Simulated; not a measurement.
**SiGeNH+ (doublet): the correlation ladder, cc-pVDZ**

One table from this session's results is given with a row withheld; the runs are named, their logs left out.

Computed with an electronic-structure code, Gaussian basis. Level: cc-pVDZ, core rule «outside noble gas», up to 20 orbitals frozen.

To be run: UHF; CCSD(T) on ROHF; CCSD(T) on UHF; BCCD(T) on ROHF; CISD; CCSDT(Q) on ROHF; CCSDT(Q) on UHF; CASSCF and MRCISD+Q, 9 electrons in 9 orbitals; CASSCF and MRCISD+Q(relaxed), 9 electrons in 9 orbitals; CASSCF and NEVPT2, 9 electrons in 9 orbitals.

19 further runs of the same task are left out: 11 that didn't finish, 8 set aside as unsound or not needed.

## What is computed

The geometry is a PBE0/def2-TZVP stationary point (not a proven minimum) of the parent state, kept for this charge and spin. No spin-orbit coupling is included. The filled d shell of Ge may be among the frozen orbitals whatever the setting's name suggests; the logs give the count.

4 atoms, charge 1, spin multiplicity 2.

Atoms are counted from 1 here; the program's logs count them from 0.

Bond lengths: Ge1–Si2 2.422 Å, Ge1–H4 1.593 Å, Si2–N3 1.574 Å. Angles: Si2–Ge1–H4 85.9°, Ge1–Si2–N3 171.2°.

As a file:

```xyz
4

Ge    0.0000   -0.0422    1.0695
Si    0.0000    0.0882   -1.3495
N     0.0000   -0.0697   -2.9157
H     0.0000    1.5505    1.0415
```

Set-up of the first run:

The input, in.yaml:

```yaml
crystal:
  periodic: [false, false, false]
  atoms:
    - {symbol: Ge, position_ang: [0.000000, -0.042164, 1.069525]}
    - {symbol: Si, position_ang: [0.000000, 0.088185, -1.349461]}
    - {symbol: N, position_ang: [0.000000, -0.069735, -2.915733]}
    - {symbol: H, position_ang: [0.000000, 1.550544, 1.041546]}
basis:
  gaussian: {orbitals: cc-pVDZ}
total_charge: 1
magnetization: {spin_polarized: true, initial_magnetization: 1}
hamiltonian: {xc: hf}
output: {orbitals: {seedname: orbitals}}
```

Started as:

```console
$ dft run in.yaml --threads 1 --pin off --events-out ev --progress --plain --max-ram 2393MiB
```

Steps of the session up to this table: UHF; CCSD(T) on ROHF; CCSD(T) on UHF; BCCD(T) on ROHF; CISD; CCSDT(Q) on ROHF; CCSDT(Q) on UHF; CASSCF and MRCISD+Q, 9 electrons in 9 orbitals; CASSCF and MRCISD+Q(relaxed), 9 electrons in 9 orbitals; CASSCF and NEVPT2, 9 electrons in 9 orbitals.

One of the session's tables, all rows but one given; the rest of the session is left out.

| method | from RCCSDT(Q) (meV) |
| --- | --- |
| ROHF | +9260.9 |
| UHF | +8766.9 |
| RMP2 | +1607.7 |
| UMP2 | +2287.2 |
| CISD | +1564.6 |
| RCCSD | +538.8 |
| UCCSD | +536.6 |
| RCCSD(T) | ? |
| UCCSD(T) | +153.6 |
| BCCD(T) | +120.5 |
| RCCSDT | +49.8 |
| UCCSDT | +46.2 |
| RCCSDT(Q) | 0 |
| UCCSDT(Q) | -17.3 |

Estimate the missing values for RCCSD(T).

As computed: from RCCSDT(Q) (meV): +118.8. In the column «from RCCSDT(Q) (meV)» it lies between RCCSDT (+49.8) and BCCD(T) (+120.5).

Among the levels timed on like hardware and quicker than the yardstick, those that no quicker one beats, quickest first: CISD (12 s, +1564.6 meV); BCCD(T) (39 s, +120.5 meV); RCCSD(T) (40 s, +118.8 meV); UCCSDT(Q) (3.2 min, -17.3 meV).

Not comparable, so not listed: CASSCF and MRCISD+Q, 9 electrons in 9 orbitals; CASSCF and MRCISD+Q(relaxed), 9 electrons in 9 orbitals (they don't share determinant, frozen orbitals or solution with the rows shown, or repeat one).

Caveats from the session: The determinant is far from a pure spin state, so its energy mixes those of several spin states (harmless only where they are near-degenerate, as at dissociation). Left out of the table: CASSCF frontier, NEVPT2 frontier (the active space lost an orbital or holds another state than full CI finds). Warnings: spin contamination. Restricted and unrestricted rows rest on different reference determinants; where their highest levels disagree by more than a few hundredths of an eV, they describe different states and don't form one ladder. Warnings in the runs' records: passed over end.

Run times: 10 timed runs behind this (inputs of 4 atoms) took 8.5 s to 3.3 min of wall time each (median 42 s), on one thread of Arm Neoverse V2. Of these: BCCD(T)/cc-pVDZ, 39 s; CCSD(T)/cc-pVDZ (2 runs), 40 to 69 s each; CCSDT(Q)/cc-pVDZ (2 runs), 3.2 to 3.3 min each. The times give a sense of scale, and aren't a controlled comparison. The hosts were shared, and the program was a development build.
